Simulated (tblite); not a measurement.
# C3H3NSe (SMILES C=C[Se]C#N): GFN1-xTB

What is the electronic atomisation energy of C3H3NSe at GFN1-xTB? 

The results are computed with tblite 0.8.0.

15 further runs of the same task are left out: 15 set aside as unsound or not needed.

### 1 Starting point

The species is C3H3NSe (8 atoms), meant as a singlet with charge 0. As SMILES, `C=C[Se]C#N`. The shape was relaxed beforehand at GFN1-xTB. This is one conformer, not always the lowest.

Bond lengths: C1–C2 1.321 Å, C2–Se3 1.901 Å, Se3–C4 1.821 Å, C4–N5 1.150 Å, C1–H6 1.082 Å, C1–H7 1.081 Å, C2–H8 1.081 Å. Angles: C1–C2–Se3 122.1°, C2–Se3–C4 96.7°, Se3–C4–N5 179.1°, C1–C2–H8 121.7°, Se3–C2–H8 116.2°, C2–C1–H6 121.3°, C2–C1–H7 122.7°, H6–C1–H7 116.0°.

### 2 Vibrational wavenumbers at GFN1-xTB

input.xyz reads:

```xyz
8
start geometry
C      0.091789     0.945369     1.398788
C     -0.085838     0.338602     0.238397
Se     0.686926    -1.355421    -0.145109
C      0.032151    -1.511218    -1.836712
N     -0.373073    -1.625756    -2.907098
H     -0.354704     1.909628     1.603340
H      0.684256     0.518445     2.196492
H     -0.681496     0.780352    -0.548099
```

xtb_job.py reads:

```python
# GFN1-xTB harmonic vibrations
import json
import numpy as np
from tblite.interface import Calculator
from tblite.interface import symbols_to_numbers
from ase.data import atomic_masses

symbols = list(map(str, np.loadtxt("input.xyz", skiprows=2, usecols=0, dtype=str, ndmin=1)))
numbers = np.array(symbols_to_numbers(symbols))
positions = np.loadtxt("input.xyz", skiprows=2, usecols=(1, 2, 3), ndmin=2) / 0.529177210903

xtb = Calculator("GFN1-xTB", numbers, positions, charge=0, uhf=0)
xtb.set("verbosity", 0)
xtb.set("accuracy", 0.01)
result = xtb.singlepoint()
h = 0.005  # bohr
n = positions.size
H, D = np.zeros((n, n)), np.zeros((n, 3))
for a in range(n):
    g, d = [], []
    for sign in (1, -1):
        x = positions.ravel().copy()
        x[a] += sign * h
        xtb.update(x.reshape(-1, 3))
        y = xtb.singlepoint()
        g.append(y.get('gradient').ravel())
        d.append(y.get('dipole'))
    H[a], D[a] = (g[0] - g[1]) / (2 * h), (d[0] - d[1]) / (2 * h)
mass = np.repeat(atomic_masses[numbers], 3)
H = (H + H.T) / 2 / np.sqrt(np.outer(mass, mass))
# project out translations and rotations
com = positions - atomic_masses[numbers] @ positions / atomic_masses[numbers].sum()
T = [np.tile(v, len(numbers)) for v in np.eye(3)] + [np.cross(com, v).ravel() for v in np.eye(3)]
U, sv, _ = np.linalg.svd((np.array(T) * np.sqrt(mass)).T)
Q = U[:, (sv > 1e-3 * sv.max()).sum():]
w, V = np.linalg.eigh(Q.T @ H @ Q)
freq = np.sign(w) * np.sqrt(np.abs(w)) * 5140.487
inten = (((Q @ V).T / np.sqrt(mass)) @ D) ** 2
inten = inten.sum(axis=1) * 974.88
print(f"E = {result.get('energy'):.8f} Eh, max gradient {np.abs(result.get('gradient')).max():.2e} Eh/bohr")
print("mode   frequency/cm^-1   IR/(km/mol)")
for i, (v, s) in enumerate(zip(freq, inten), 1):
    print(f"{i:4d} {v:14.2f} {s:14.3f}")
zpe = freq[freq > 0].sum() / 2 / 219474.63
print(f"imaginary modes: {(freq < -10).sum()}, zero-point energy {zpe:.6f} Eh = {zpe * 27.211386:.4f} eV")
out = {k: np.asarray(result.get(k)).tolist() for k in ("energy", "gradient", "charges", "dipole", "orbital-energies", "orbital-occupations")}
out.update(symbols=symbols, positions=(positions * 0.529177210903).tolist(), frequencies=freq.tolist(), intensities=inten.tolist(), zpe=zpe)
json.dump(out, open("results.json", "w"))
```

The run is started by

```bash
$ python xtb_job.py
```

The log of the run:

```text
E = -14.41609698 Eh, max gradient 1.40e-05 Eh/bohr
mode   frequency/cm^-1   IR/(km/mol)
   1          74.45          2.016
   2         102.42          6.297
   3         297.07          1.233
   4         343.93          9.823
   5         411.50          4.195
   6         538.38          8.183
   7         571.57          0.344
   8         624.33          9.688
   9         848.24         21.318
  10         986.54         26.985
  11         989.77         11.157
  12        1233.95         16.753
  13        1375.31          2.216
  14        1663.99         69.924
  15        2306.18        200.025
  16        3107.17          4.167
  17        3127.12          6.683
  18        3154.96         12.167
imaginary modes: 0, zero-point energy 0.049566 Eh = 1.3488 eV
```

Wall time 0.6 s (1 thread of Intel Xeon Platinum 8259CL at 2.50GHz (Skylake/Cascade Lake), shared host).

### 3 The C atom: the energy at GFN1-xTB

molecule.xyz reads:

```xyz
1

C      0.000000     0.000000     0.000000
```

job.py reads:

```python
"""GFN1-xTB single point with ASE"""
import json
import numpy as np
from ase.io import read
from tblite.ase import TBLite
from ase.units import Debye

molecule = read("molecule.xyz")
start = molecule.get_positions()

molecule.calc = TBLite(
    method="GFN1-xTB",
    multiplicity=3,
    accuracy=0.1,
    spin_polarization=1.0,
    verbosity=0,
)
print(f"Energy: {molecule.get_potential_energy():.6f} eV")
print(f"Dipole: {np.linalg.norm(molecule.get_dipole_moment()) / Debye:.4f} D")
for a, q in zip(molecule, molecule.get_charges()):
    print(f"{a.symbol}{a.index + 1} {q:+.4f}")
json.dump(dict(energy=molecule.get_potential_energy(), forces=molecule.get_forces().tolist(), dipole=molecule.get_dipole_moment().tolist(), charges=molecule.get_charges().tolist(),
               symbols=molecule.get_chemical_symbols(), start=start.tolist(), final=molecule.positions.tolist()), open("results.json", "w"))
```

Run the same way, it converges to -1.78467 Eh (log not shown).

### 4 The H atom: a single-point energy at GFN1-xTB

run.py reads:

```python
import json
import numpy as np
from tblite.interface import Calculator
from tblite.interface import symbols_to_numbers

geometry = """
H      0.000000     0.000000     0.000000
"""
lines = [l.split() for l in geometry.strip().splitlines()]
symbols = [l[0] for l in lines]
numbers = np.array(symbols_to_numbers(symbols))
positions = np.array([l[1:4] for l in lines], float) / 0.52917721

xtb = Calculator("GFN1-xTB", numbers, positions, charge=0, uhf=1)
xtb.set("accuracy", 0.1)
xtb.add("spin-polarization", 1.0)
sp = xtb.singlepoint()

print(f"E(total): {sp.get('energy') * 2625.4996:.8f} kJ/mol")
eps = np.atleast_2d(sp.get("orbital-energies")) * 27.211386
occ = np.atleast_2d(sp.get("orbital-occupations"))
filled = occ.sum(axis=0) if eps.shape[0] == 1 else occ[0]
homo = np.nonzero(filled > 0.5)[0].max()
print(f"HOMO {eps[0, homo]:.4f} eV")
if homo + 1 < eps.shape[1]:
    print(f"LUMO {eps[0, homo + 1]:.4f} eV, gap {eps[0, homo + 1] - eps[0, homo]:.4f} eV")
mu = sp.get("dipole") * 2.541746
print(f"Dipole moment: {np.linalg.norm(mu):.4f} D, components " + " ".join(f"{c:.4f}" for c in mu))
q = sp.get("charges")
print("Charges:", " ".join(f"{s}{i + 1}={c:+.4f}" for i, (s, c) in enumerate(zip(symbols, q))))
out = {k: np.asarray(sp.get(k)).tolist() for k in ("energy", "gradient", "charges", "dipole", "orbital-energies", "orbital-occupations")}
out.update(symbols=symbols, positions=(positions * 0.529177210903).tolist())
json.dump(out, open("results.json", "w"))
```

Run the same way, it converges to -0.43724 Eh (log not shown).

### 5 The N atom: the energy at GFN1-xTB

job.py reads:

```python
# GFN1-xTB single point with ASE
import json
import numpy as np
from ase import Atom, Atoms
from tblite.ase import TBLite
from ase.units import kJ, mol as mol_
from ase.units import Debye

atoms = Atoms([
    Atom("N", (0.000000, 0.000000, 0.000000)),
])
start = atoms.get_positions()

atoms.calc = TBLite(
    method="GFN1-xTB",
    multiplicity=4,
    accuracy=0.1,
    spin_polarization=1.0,
)
print(f"Potential energy: {atoms.get_potential_energy() / (kJ / mol_):.6f} kJ/mol")
print(f"Dipole: {np.linalg.norm(atoms.get_dipole_moment()) / Debye:.4f} D")
for a, q in zip(atoms, atoms.get_charges()):
    print(f"{a.symbol}{a.index + 1} {q:+.4f}")
json.dump(dict(energy=atoms.get_potential_energy(), forces=atoms.get_forces().tolist(), dipole=atoms.get_dipole_moment().tolist(), charges=atoms.get_charges().tolist(),
               symbols=atoms.get_chemical_symbols(), start=start.tolist(), final=atoms.positions.tolist()), open("results.json", "w"))
```

Run the same way, it converges to -3.00978 Eh (log not shown).

### 6 The Se atom: the energy at GFN1-xTB

geom.xyz reads:

```xyz
1

Se     0.000000     0.000000     0.000000
```

xtb_job.py reads:

```python
import json
import numpy as np
from ase.io import read
from tblite.ase import TBLite
from ase.units import Debye

mol = read("geom.xyz")
start = mol.get_positions()

mol.calc = TBLite(
    method="GFN1-xTB",
    charge=0,
    multiplicity=3,
    accuracy=0.1,
    spin_polarization=1.0,
)
print(f"Potential energy: {mol.get_potential_energy():.6f} eV")
print(f"Dipole: {np.linalg.norm(mol.get_dipole_moment()) / Debye:.4f} D")
print("Charges:", np.round(mol.get_charges(), 4))
json.dump(dict(energy=mol.get_potential_energy(), forces=mol.get_forces().tolist(), dipole=mol.get_dipole_moment().tolist(), charges=mol.get_charges().tolist(),
               symbols=mol.get_chemical_symbols(), start=start.tolist(), final=mol.positions.tolist()), open("results.json", "w"))
```

The run is started by

```bash
$ python xtb_job.py
```

The log of the run:

```text
------------------------------------------------------------
  cycle        total energy    energy error   density error
------------------------------------------------------------
      1     -3.248153210655  -3.2481532E+00   8.1649658E-01
      2     -3.248153210655   0.0000000E+00   4.8989795E-01
      3     -3.248153210655   0.0000000E+00   2.9390938E-05
      4     -3.248153210655   0.0000000E+00   9.1374525E-14
------------------------------------------------------------

 total:                                   0.001 sec
Potential energy: -88.386751 eV
Dipole: 0.0000 D
Charges: [0.]
```

Run time: 0.75 s. Hardware: 1 thread of Intel Xeon Platinum 8259CL at 2.50GHz (Skylake/Cascade Lake), shared host; peak memory 0.092 GiB.

### 7 Results

Level: GFN1-xTB.

| quantity | value |
| --- | --- |
| molecule: total energy | -14.41610 Eh |
| molecule: dipole moment | 3.86 D |
| molecule: HOMO energy | -11.28 eV |
| molecule: LUMO energy | -7.22 eV |
| molecule: HOMO–LUMO gap | 4.06 eV |
| molecule: largest force on an atom | 0.001 eV/Å |
| molecule: lowest harmonic wavenumber | 74 cm⁻¹ |
| molecule: highest harmonic wavenumber | 3155 cm⁻¹ |
| molecule: zero-point energy | 130.1 kJ/mol |
| C atom: total energy | -1.78467 Eh |
| C atom: dipole moment | 0.00 D |
| C atom: largest force on an atom | 0.000 eV/Å |
| H atom: total energy | -0.43724 Eh |
| H atom: dipole moment | 0.00 D |
| H atom: HOMO energy (as the program lists it) | -12.87 eV |
| H atom: largest force on an atom | 0.000 eV/Å |
| N atom: total energy | -3.00978 Eh |
| N atom: dipole moment | 0.00 D |
| N atom: largest force on an atom | 0.000 eV/Å |
| Se atom: total energy | -3.24815 Eh |
| Se atom: dipole moment | 0.00 D |
| Se atom: largest force on an atom | 0.000 eV/Å |
| electronic atomisation energy | 40.611 eV |

Taking the molecule apart into free atoms costs 40.61 eV (3918 kJ/mol), before zero-point energy and without spin-orbit coupling. Tight-binding and semi-empirical models aren't fitted to free atoms, so this value can be far from the true one. All 18 modes (molecule) are real, so the shape is a minimum at this level.
